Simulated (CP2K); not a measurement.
# GFN2-xTB run of CH8BNOSn (SMILES [BH2][SnH2][O]CN)

What is the energy difference between two shapes of CH8BNOSn at GFN2-xTB? Input form: an ASE script.

The results are computed with CP2K 2026.2.

1 further run of the same task is left out (set aside as unsound or not needed).

## Step 1: The system as given

CH8BNOSn: 13 atoms, total charge 0, spin state singlet. As SMILES, `[BH2][SnH2][O]CN`. The shape comes from a force field and isn't a relaxed structure. This is one conformer, not always the lowest.

Bond lengths: B1–Sn2 2.165 Å, Sn2–O3 2.006 Å, O3–C4 1.446 Å, C4–N5 1.510 Å, B1–H6 1.195 Å, B1–H7 1.209 Å, Sn2–H8 1.779 Å, Sn2–H9 1.737 Å, C4–H10 1.049 Å, C4–H11 1.086 Å, N5–H12 1.063 Å, N5–H13 1.068 Å. Some angles: B1–Sn2–O3 109.4°, Sn2–O3–C4 109.1°, O3–C4–N5 104.0°, B1–Sn2–H8 110.5°, B1–Sn2–H9 108.2°, O3–Sn2–H8 110.0°, O3–Sn2–H9 110.9°, Sn2–B1–H6 122.4°, Sn2–B1–H7 120.3°, O3–C4–H10 108.8°.

## Step 2: Energy and gradient at GFN2-xTB

molecule.xyz

```xyz
13

B     -1.834800    -1.166000     1.085200
Sn     0.287500    -1.295200     0.675200
O      0.653200    -0.601700    -1.171300
C      1.119800     0.764200    -1.079900
N     -0.146600     1.585700    -1.096100
H     -2.656600    -1.658300     0.371300
H     -2.240900    -0.462900     1.980900
H      1.212100    -0.358400     1.872600
H      0.767200    -2.958100     0.817600
H      1.653500     0.997400    -1.951900
H      1.676800     0.975600    -0.171400
H      0.180600     2.594600    -1.161800
H     -0.651600     1.548500    -0.155500
```

run.py

```python
import numpy as np
from ase.io import read
from ase.calculators.cp2k import CP2K

atoms = read("molecule.xyz")
atoms.set_cell([16.3, 17.6, 15.9])
atoms.center()
template = """
&FORCE_EVAL
 METHOD QUICKSTEP
 &DFT
  ! Quickstep
  &QS
   METHOD XTB
   EPS_DEFAULT 1.0E-10
   &XTB
    GFN_TYPE TBLITE
    &TBLITE
     METHOD GFN2
    &END TBLITE
    CHECK_ATOMIC_CHARGES F
   &END XTB
  &END QS
  ! no periodic images
  &POISSON
   PERIODIC NONE
   POISSON_SOLVER ANALYTIC
  &END POISSON
  &SCF
   SCF_GUESS ATOMIC
   EPS_SCF 1.0E-06
   MAX_SCF 150
   ADDED_MOS 8
   &DIAGONALIZATION
    ALGORITHM STANDARD
   &END DIAGONALIZATION
   &MIXING
    METHOD DIRECT_P_MIXING
    ALPHA 0.4
   &END MIXING
   &SMEAR ON
    METHOD FERMI_DIRAC
    ELECTRONIC_TEMPERATURE [K] 300
   &END SMEAR
  &END SCF
  &PRINT
   &MOMENTS
    PERIODIC F
    REFERENCE COM
    MAX_MOMENT 1
   &END MOMENTS
   &MO ON
    ENERGIES T
    OCCUPATION_NUMBERS T
    NDIGITS 6
    &EACH
     QS_SCF 0
    &END EACH
    ADD_LAST NUMERIC
   &END MO
   &HIRSHFELD OFF
   &END HIRSHFELD
  &END PRINT
 &END DFT
 ! structure
 &SUBSYS
 &END SUBSYS
&END FORCE_EVAL
"""
calculator = CP2K(command="cp2k.psmp -s", label="job", inp=template, basis_set=None, basis_set_file=None, potential_file=None, pseudo_potential=None, xc=None, cutoff=None, max_scf=None, charge=None, uks=False,
            force_eval_method=None, print_level="LOW", poisson_solver=None, stress_tensor=False)
atoms.calc = calculator
e = atoms.get_potential_energy()
f = atoms.get_forces()
print(f"energy = {e:.6f} eV")
print("forces (eV/angstrom):")
for s, v in zip(atoms.get_chemical_symbols(), f):
    print(f"{s:2s} {v[0]:10.5f} {v[1]:10.5f} {v[2]:10.5f}")
```

On the command line:

```console
$ OMP_NUM_THREADS=1 python run.py
```

What it wrote:

```text
energy = -447.694910 eV
forces (eV/angstrom):
B    -1.30767    0.62539    0.08950
Sn   -0.31185   -0.84047    0.90389
O     1.48155    1.58164    0.63183
C    -3.62171   -0.95418    0.59985
N     1.15586    1.41982    1.14283
H     0.52754    0.18908    0.44748
H     0.32045   -0.62028   -0.62981
H     0.04562   -0.27595   -0.53991
H     0.27267    0.37627   -0.18713
H     0.69584    0.17085   -1.09445
H     0.43707   -0.11630    0.03666
H    -0.62566   -1.34179   -0.04129
H     0.93030   -0.21410   -1.35946
```

job.out:

```text
CP2K| version string:                                       CP2K version 2026.2
 CP2K| Input file name                                                   job.inp

 GLOBAL| Basis set file name                                           BASIS_SET
 GLOBAL| Potential file name                                           POTENTIAL
 GLOBAL| Coordinate file name                                      __STD_INPUT__
 GLOBAL| Method name                                                        CP2K
 GLOBAL| Project name                                                        job
 GLOBAL| Run type                                                   ENERGY_FORCE
 GLOBAL| FFT library                                                       FFTW3
 GLOBAL| Diagonalization library                                       ScaLAPACK
 GLOBAL| Global print level                                                  LOW
 GLOBAL| Total number of message passing processes                             1
 GLOBAL| Number of threads for this process                                    1
 GLOBAL| CPU model name                                                  UNKNOWN

 GENERATE|  Preliminary Number of Bonds generated:                             0
 GENERATE|  Achieved consistency in connectivity generation.

 *** WARNING in qs_kind_types.F:2330 :: Information provided in the input ***
[... 8 lines left out ...]
 *** WARNING in qs_kind_types.F:2330 :: Information provided in the input ***
[... 65 lines left out ...]
  Step     Update method      Time    Convergence         Total energy    Change
[... 31 lines left out ...]
  Repulsive potential energy:                                   0.10362267236461
[... 2 lines left out ...]
  Non-self consistent dispersion energy:                        0.00001852963531
[... 4 lines left out ...]
  Total energy:                                               -16.45248591226734
[... 3 lines left out ...]
 TB_DIPOLE| Ref. Point [Bohr]      16.70667856      15.45882770      15.48451558
[... 2 lines left out ...]
 TB_DIPOLE| Derivative [a.u.]       0.00000000       0.00000000       0.00000000
[... 38 lines left out ...]
 -------------------------------------------------------------------------------
```

It took 1.6 s on 1 thread of Arm Neoverse N1, shared host; peak memory 0.14 GiB.

## Step 3: The distorted shape

molecule.xyz

```xyz
13

B     -1.840383    -1.163795     1.035558
Sn     0.332378    -1.340472     0.613170
O      0.618792    -0.583165    -1.144169
C      1.118841     0.736924    -0.985391
N     -0.140339     1.582976    -1.080055
H     -2.652504    -1.747379     0.359604
H     -2.287105    -0.529326     2.004179
H      1.288735    -0.419775     1.885941
H      0.763392    -2.961902     0.861227
H      1.682531     1.034903    -1.961581
H      1.554810     1.035303    -0.124219
H      0.130826     2.632872    -1.292421
H     -0.637609     1.585659    -0.062054
```

job.py

```python
import numpy as np
from ase.io import read
from ase.calculators.cp2k import CP2K

atoms = read("molecule.xyz")
atoms.set_cell([16.3, 17.6, 16.0])
atoms.center()
inp = """
&FORCE_EVAL
  METHOD QUICKSTEP
  &DFT
    &QS
      METHOD XTB
      EPS_DEFAULT 1.0E-10
      &XTB
        GFN_TYPE TBLITE
        &TBLITE
          METHOD GFN2
        &END TBLITE
        CHECK_ATOMIC_CHARGES F
      &END XTB
    &END QS
    &POISSON
      PERIODIC NONE
      POISSON_SOLVER ANALYTIC
    &END POISSON
    &SCF
      SCF_GUESS ATOMIC
      EPS_SCF 1.0E-06
      MAX_SCF 150
      ADDED_MOS 8
      &DIAGONALIZATION
        ALGORITHM STANDARD
      &END DIAGONALIZATION
      &MIXING
        METHOD DIRECT_P_MIXING
        ALPHA 0.4
      &END MIXING
      &SMEAR ON
        METHOD FERMI_DIRAC
        ELECTRONIC_TEMPERATURE [K] 300
      &END SMEAR
    &END SCF
    &PRINT
      &MOMENTS
        PERIODIC F
        REFERENCE COM
        MAX_MOMENT 1
      &END MOMENTS
      &MO ON
        ENERGIES T
        OCCUPATION_NUMBERS T
        NDIGITS 6
        &EACH
          QS_SCF 0
        &END EACH
        ADD_LAST NUMERIC
      &END MO
      &HIRSHFELD OFF
      &END HIRSHFELD
    &END PRINT
  &END DFT
  &SUBSYS
  &END SUBSYS
&END FORCE_EVAL
"""
calc = CP2K(command="cp2k.psmp -s", label="gas", inp=inp, basis_set=None, basis_set_file=None, potential_file=None, pseudo_potential=None, xc=None, cutoff=None, max_scf=None, charge=None, uks=False,
            force_eval_method=None, print_level="LOW", poisson_solver=None, stress_tensor=False)
atoms.calc = calc
e = atoms.get_potential_energy()
f = atoms.get_forces()
print(f"energy = {e:.6f} eV")
print("forces (eV/angstrom):")
for s, v in zip(atoms.get_chemical_symbols(), f):
    print(f"{s:2s} {v[0]:10.5f} {v[1]:10.5f} {v[2]:10.5f}")
```

On the command line:

```console
$ OMP_NUM_THREADS=1 python job.py
```

What it wrote:

```text
energy = -446.967565 eV
forces (eV/angstrom):
B    -1.16690    0.28836    0.53931
Sn   -1.15835   -0.46146    2.18573
O     1.87959    1.31813    0.20575
C    -3.57786    0.53325   -5.14494
N     0.14130    1.96853    1.84471
H     0.66850    0.46185    0.48299
H     0.59865   -0.71250   -1.17013
H    -0.13810   -0.38768   -0.76926
H     0.42272   -0.08634   -0.30738
H    -0.51147   -0.70343    1.66082
H     2.07180    0.13387    2.39780
H    -0.60788   -2.46306    0.68759
H     1.37800    0.11047   -2.61299
```

gas.out:

```text
CP2K| version string:                                       CP2K version 2026.2
 CP2K| Input file name                                                   gas.inp

 GLOBAL| Basis set file name                                           BASIS_SET
 GLOBAL| Potential file name                                           POTENTIAL
 GLOBAL| Coordinate file name                                      __STD_INPUT__
 GLOBAL| Method name                                                        CP2K
 GLOBAL| Project name                                                        gas
 GLOBAL| Run type                                                   ENERGY_FORCE
 GLOBAL| FFT library                                                       FFTW3
 GLOBAL| Diagonalization library                                       ScaLAPACK
 GLOBAL| Global print level                                                  LOW
 GLOBAL| Total number of message passing processes                             1
 GLOBAL| Number of threads for this process                                    1
 GLOBAL| CPU model name                                                  UNKNOWN

 GENERATE|  Preliminary Number of Bonds generated:                             0
 GENERATE|  Achieved consistency in connectivity generation.

 *** WARNING in qs_kind_types.F:2330 :: Information provided in the input ***
[... 8 lines left out ...]
 *** WARNING in qs_kind_types.F:2330 :: Information provided in the input ***
[... 65 lines left out ...]
  Step     Update method      Time    Convergence         Total energy    Change
[... 28 lines left out ...]
  Repulsive potential energy:                                   0.09223208129876
[... 2 lines left out ...]
  Non-self consistent dispersion energy:                        0.00001810244574
[... 4 lines left out ...]
  Total energy:                                               -16.42575648740009
[... 3 lines left out ...]
 TB_DIPOLE| Ref. Point [Bohr]      16.74678240      15.36872477      15.50263467
[... 2 lines left out ...]
 TB_DIPOLE| Derivative [a.u.]       0.00000000       0.00000000       0.00000000
[... 38 lines left out ...]
 -------------------------------------------------------------------------------
```

Run time: 1.6 s. Hardware: 1 thread of Arm Neoverse N1, shared host; peak memory 0.14 GiB.

## Step 4: What came out

Level: GFN2-xTB.

| quantity | value |
| --- | --- |
| first shape: total energy | -16.45249 Eh |
| first shape: dipole moment (from atomic charges alone) | 2.81 D |
| first shape: HOMO energy | -10.52 eV |
| first shape: LUMO energy | -8.93 eV |
| first shape: HOMO–LUMO gap | 1.60 eV |
| distorted shape: total energy | -16.42576 Eh |
| distorted shape: dipole moment (from atomic charges alone) | 2.40 D |
| distorted shape: HOMO energy | -10.44 eV |
| distorted shape: LUMO energy | -8.76 eV |
| distorted shape: HOMO–LUMO gap | 1.69 eV |
| energy change with the atoms displaced | 0.727 eV |

With the atoms displaced the energy rises by 0.73 eV (16.8 kcal/mol). The first shape isn't relaxed at this level, so the change isn't measured from a minimum. The dipole (first shape) comes from point charges on the atoms alone, without atomic dipoles, so it is partial. The dipole (distorted shape) comes from point charges on the atoms alone, without atomic dipoles, so it is partial.
